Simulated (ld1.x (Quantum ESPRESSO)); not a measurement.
# Promethium: generating and testing a TM potential

Task: generate the file, and judge it by its errors in other configurations, its logarithmic derivatives, its ghosts and its cutoff.

Program: ld1.x (Quantum ESPRESSO) 7.5. Reference atom: PBE, scalar-relativistic, spherical and spin-unpolarised. All values are calculated.

## (1) Starting point

The settings as typed:

```json
{
 "element": "promethium (Pm, Z = 61)",
 "type": "norm-conserving Troullier–Martins (Kleinman–Bylander form)",
 "frozen core": "[Kr] 4d10",
 "valence charge": "15",
 "reference configuration": "4f5 5s2 5p6 5d0 6s2 6p0",
 "partial waves": "5p (bound): rc 2.20 bohr; 5d (bound, empty): rc 2.80 bohr; 4f (bound): rc 1.25 bohr; 5s (bound): rc 2.00 bohr",
 "occupied shells without a wave": "6s",
 "local potential": "the s channel",
 "core correction": "Bessel-smoothed model core, default radius (core density twice the valence density)"
}
```

The outer shells as boxes (Hund's rule for the drawing; the calculation is spin-unpolarised):

```
[Kr] core
4d [↑↓][↑↓][↑↓][↑↓][↑↓]
4f [↑ ][↑ ][↑ ][↑ ][↑ ][  ][  ]
5s [↑↓]
5p [↑↓][↑↓][↑↓]
5d [  ][  ][  ][  ][  ]
6s [↑↓]
6p [  ][  ][  ]
```

The nodes and maxima of the atom's own shells, from an earlier all-electron run, set the scale for the radii.

All-electron outer shells of the reference configuration (PBE, scalar-relativistic, ld1.x):

```
shell  level (eV)  outermost node (bohr)  outermost maximum (bohr)
   4p     -236.70                   0.31                      0.58
   4d     -122.76                   0.29                      0.60
   5s      -41.87                   0.70                      1.29
   5p      -22.67                   0.75                      1.46
   6s       -3.54                   1.74                      3.72
   4f       -2.15                      –                      0.64
   5d       -1.80                   0.86                      2.20
   6p       -1.22                   2.10                      5.02
```

## (2) Generating the potential

File Pm.in:

```
 &input
   title='Pm', zed=61., rel=1, dft='PBE', iswitch=3,
   config='[Xe] 4f5 5d0 6s2 6p0',
   nld=4, rlderiv=3.05, eminld=-5.0, emaxld=5.0, deld=0.02
 /
 &inputp
   pseudotype=2, tm=.true., lloc=0,
   nlcc=.true., new_core_ps=.true.,
   file_pseudopw='Pm.UPF', file_wfcaegen='ae.wfc', file_wfcncgen='nc.wfc', file_beta='beta', file_chi='chi'
 /
4
5P  2  1   6.00   0.00  2.20  2.20  0.0
5D  3  2   0.00   0.00  2.80  2.80  0.0
4F  4  3   5.00   0.00  1.25  1.25  0.0
5S  1  0   2.00   0.00  2.00  2.00  0.0
 &test
   configts(1)='4f5 5s2 5p6 5d0 6s2 6p0'
 /
```

Launch:

```sh
$ ld1.x < Pm.in > Pm.out
```

Output in Pm.out (without the banner and most projector matrices):

```text
     Program LD1 v.7.5
     --------------------------- All-electron run ----------------------------

     Pm
     scalar relativistic calculation

     atomic number is 61.00
     dft =PBE   lsd =0 sic =0 latt =0  beta=0.20 tr2=1.0E-14
     Exchange-correlation= PBE
                           (   1   4   3   4   0   0   0)
     mesh =1259 r(mesh) = 100.89962 a.u. xmin = -7.00 dx = 0.01250
     1 Ry =  13.60569312 eV, c = 137.03599908

     n l     nl                  e(Ry)          e(Ha)          e(eV)
     1 0     1S 1( 2.00)     -3309.2406     -1654.6203    -45024.5119
     2 0     2S 1( 2.00)      -538.0379      -269.0189     -7320.3782
     2 1     2P 1( 6.00)      -480.4554      -240.2277     -6536.9290
     3 0     3S 1( 2.00)      -117.3281       -58.6640     -1596.3299
     3 1     3P 1( 6.00)       -99.2502       -49.6251     -1350.3677
     4 0     4S 1( 2.00)       -23.3280       -11.6640      -317.3940
     4 1     4P 1( 6.00)       -17.3969        -8.6985      -236.6970
     3 2     3D 1(10.00)       -74.4846       -37.2423     -1013.4152
     5 0     5S 1( 2.00)        -3.0775        -1.5388       -41.8717
     5 1     5P 1( 6.00)        -1.6663        -0.8331       -22.6710
     4 2     4D 1(10.00)        -9.0225        -4.5113      -122.7576
     4 3     4F 1( 5.00)        -0.1582        -0.0791        -2.1523
     5 2     5D 1( 0.00)        -0.1325        -0.0662        -1.8027
     6 0     6S 1( 2.00)        -0.2603        -0.1302        -3.5419
     6 1     6P 1( 0.00)        -0.0897        -0.0448        -1.2198

     final scf error:  4.2E-15 reached in  32 iterations

     Etot =  -20041.139296 Ry,  -10020.569648 Ha, -272673.591101 eV

     Ekin =   21377.325812 Ry,   10688.662906 Ha,  290853.334783 eV
     Encl =  -48731.525912 Ry,  -24365.762956 Ha, -663026.186972 eV
     Eh   =    7770.315099 Ry,    3885.157549 Ha,  105720.522701 eV
     Exc  =    -457.254295 Ry,    -228.627147 Ha,   -6221.261614 eV

     normalization and overlap integrals

     s(1S/1S) =  1.000000  <r> =   0.0232  <r2> =    0.0007  r(max) =   0.0148
     s(2S/2S) =  1.000000  <r> =   0.0990  <r2> =    0.0116  r(max) =   0.0843
     s(2P/2P) =  1.000000  <r> =   0.0871  <r2> =    0.0093  r(max) =   0.0673
     s(3S/3S) =  1.000000  <r> =   0.2605  <r2> =    0.0775  r(max) =   0.2379
     s(3P/3P) =  1.000000  <r> =   0.2588  <r2> =    0.0776  r(max) =   0.2350
     s(4S/4S) =  1.000000  <r> =   0.5929  <r2> =    0.3966  r(max) =   0.5497
     s(4P/4P) =  1.000000  <r> =   0.6278  <r2> =    0.4481  r(max) =   0.5779
     s(3D/3D) =  1.000000  <r> =   0.2362  <r2> =    0.0657  r(max) =   0.1924
     s(5S/5S) =  1.000000  <r> =   1.4405  <r2> =    2.3351  r(max) =   1.2861
     s(5P/5P) =  1.000000  <r> =   1.6938  <r2> =    3.2647  r(max) =   1.4574
     s(4D/4D) =  1.000000  <r> =   0.6882  <r2> =    0.5498  r(max) =   0.6000
     s(4F/4F) =  1.000000  <r> =   1.0687  <r2> =    1.6306  r(max) =   0.6387
     s(5D/5D) =  1.000000  <r> =   3.3295  <r2> =   13.9176  r(max) =   2.2015
     s(6S/6S) =  1.000000  <r> =   4.3769  <r2> =   21.7639  r(max) =   3.7215
     s(6P/6P) =  1.000000  <r> =   6.1009  <r2> =   42.8032  r(max) =   5.0235

     ------------------------ End of All-electron run ------------------------

     --------------------- Generating NC pseudopotential ---------------------

      Generating local pot.: lloc=0, matching radius rcloc =   2.0000

      Computing core charge for nlcc:

       r > 0.95 : true rho core
      Core charge pseudized with two Bessel functions
      Integrated core pseudo-charge :  26.03

      Wfc   5P  rcut= 2.201  Using Troullier-Martins method

      Wfc   5D  rcut= 2.827  Using Troullier-Martins method

      Wfc   4F  rcut= 1.239  Using Troullier-Martins method

     ------------------- End of pseudopotential generation -------------------

     [... the all-electron block is printed once more ...]


     Computing logarithmic derivative in   3.06607

       Warning: n=4, l=3 expected 0 nodes, found 1
       Setting wfc to zero for this iteration
       (This warning will only be printed once per wavefunction)

     Computing logarithmic derivative in   3.06607
     Computing the partial wave expansion
       no projector for channel:   0
     R is outside the sphere for l=    1 j= 0.00
     R is outside the sphere for l=    2 j= 0.00
     R is outside the sphere for l=    3 j= 0.00

     ---------------------- Testing the pseudopotential ----------------------

     Pm
     scalar relativistic calculation

     atomic number is 61.00   valence charge is 15.00
     dft =PBE   lsd =0 sic =0 latt =0  beta=0.20 tr2=1.0E-14
     mesh =1259 r(mesh) = 100.89962 xmin = -7.00 dx = 0.01250

     n l     nl             e AE (Ry)        e PS (Ry)    De AE-PS (Ry)
     4 3     4F   1( 5.00)       -0.15819       -0.15816       -0.00003
     1 0     5S   1( 2.00)       -3.07751       -3.07751        0.00000
     2 1     5P   1( 6.00)       -1.66629       -1.66629        0.00000
     3 2     5D   1( 0.00)       -0.13249       -0.13249       -0.00000
     2 0     6S   1( 2.00)       -0.26032       -0.28300        0.02268  !
     3 1     6P   1( 0.00)       -0.08965       -0.09066        0.00100

     eps = 6.4E-15  iter = 14

     Etot =  -20041.139296 Ry,  -10020.569648 Ha, -272673.591101 eV
     Etotps =  -217.104010 Ry,    -108.552005 Ha,   -2953.850529 eV

     Ekin =     134.921768 Ry,      67.460884 Ha,    1835.704165 eV
     Encl =    -269.412275 Ry,    -134.706137 Ha,   -3665.540735 eV
     Ehrt =     123.728777 Ry,      61.864388 Ha,    1683.415766 eV
     Ecxc =    -103.397048 Ry,     -51.698524 Ha,   -1406.788499 eV
     (Ecc =     -78.724379 Ry,     -39.362189 Ha,   -1071.099740 eV)
     Epseu=    -102.945231 Ry,     -51.472616 Ha,   -1400.641226 eV

     ---------------------- End of pseudopotential test ----------------------
```

Wall time 4 s (1 thread, shared host). This counts the later configuration tests of the new file too.

Partial waves on a coarse radial grid (AE all-electron, PS pseudo):

```
r (bohr)    5d AE   5d PS    5p AE   5p PS
   0.140   0.1484  0.0010   0.2066  0.0167
   0.280  -0.0055  0.0077   0.0665  0.0656
   0.420  -0.1934  0.0248  -0.3894  0.1437
   0.560  -0.2264  0.0554  -0.4080  0.2459
   0.700  -0.1452  0.1001  -0.1298  0.3651
   0.840  -0.0174  0.1573   0.2156  0.4923
   0.980   0.1156  0.2230   0.5089  0.6164
   1.120   0.2349  0.2923   0.7142  0.7254
   1.260   0.3338  0.3596   0.8340  0.8078
   1.400   0.4115  0.4203   0.8843  0.8553
   1.540   0.4696  0.4710   0.8835  0.8648
   1.680   0.5110  0.5102   0.8481  0.8399
   1.820   0.5385  0.5376   0.7915  0.7892
   1.960   0.5550  0.5546   0.7234  0.7231
   2.100   0.5628  0.5628   0.6510  0.6510
   2.240   0.5640  0.5641   0.5788  0.5788
   2.380   0.5604  0.5604   0.5099  0.5099
   2.520   0.5531  0.5531   0.4459  0.4459
   2.660   0.5432  0.5432   0.3876  0.3876
   2.800   0.5314  0.5314   0.3354  0.3354
   2.940   0.5184  0.5184   0.2891  0.2891
   3.080   0.5047  0.5047   0.2485  0.2485
   3.220   0.4905  0.4905   0.2130  0.2130
   3.360   0.4762  0.4762   0.1823  0.1823
   3.500   0.4617  0.4617   0.1557  0.1557
   3.640   0.4472  0.4472   0.1328  0.1328
```

[end of part 1 of 2]
